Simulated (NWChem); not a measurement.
# C$_{2}$H$_{2}$BrF; SMILES F/C=C\Br

```xyz
6

F     -0.7946     2.0564     0.0000
C      0.4910     1.7576     0.0000
C      0.9598     0.5128     0.0000
Br    -0.1412    -0.9946     0.0000
H      1.1486     2.6324     0.0000
H      2.0333     0.3231     0.0000
```
Atoms are numbered in this order, from 1.

Computed with NWChem. Pople sets run with spherical d functions. Geometry: optimised at PBE0/def2-SVP. GIAO values for the isolated, static molecule; σ is the absolute isotropic shielding, δ = σ(reference) − σ with the isolated reference molecule computed at the same levels (13C: tetramethylsilane, 19F: trichlorofluoromethane, 1H: tetramethylsilane). Spin-orbit effects, on the heavy nuclei and on their neighbours, are missing.

### Question
What does the run give for B3LYP/6-31G*? Quantities: δ F1 (ppm); δ C2 (ppm); δ C3 (ppm); σ Br4 (ppm); δ H5 (ppm); δ H6 (ppm).

### Answer
```
Property     Result
-----------  ------
δ F1 (ppm)    -99.7
δ C2 (ppm)    144.7
δ C3 (ppm)     97.3
σ Br4 (ppm)  2333.0
δ H5 (ppm)     6.84
δ H6 (ppm)     4.91
```
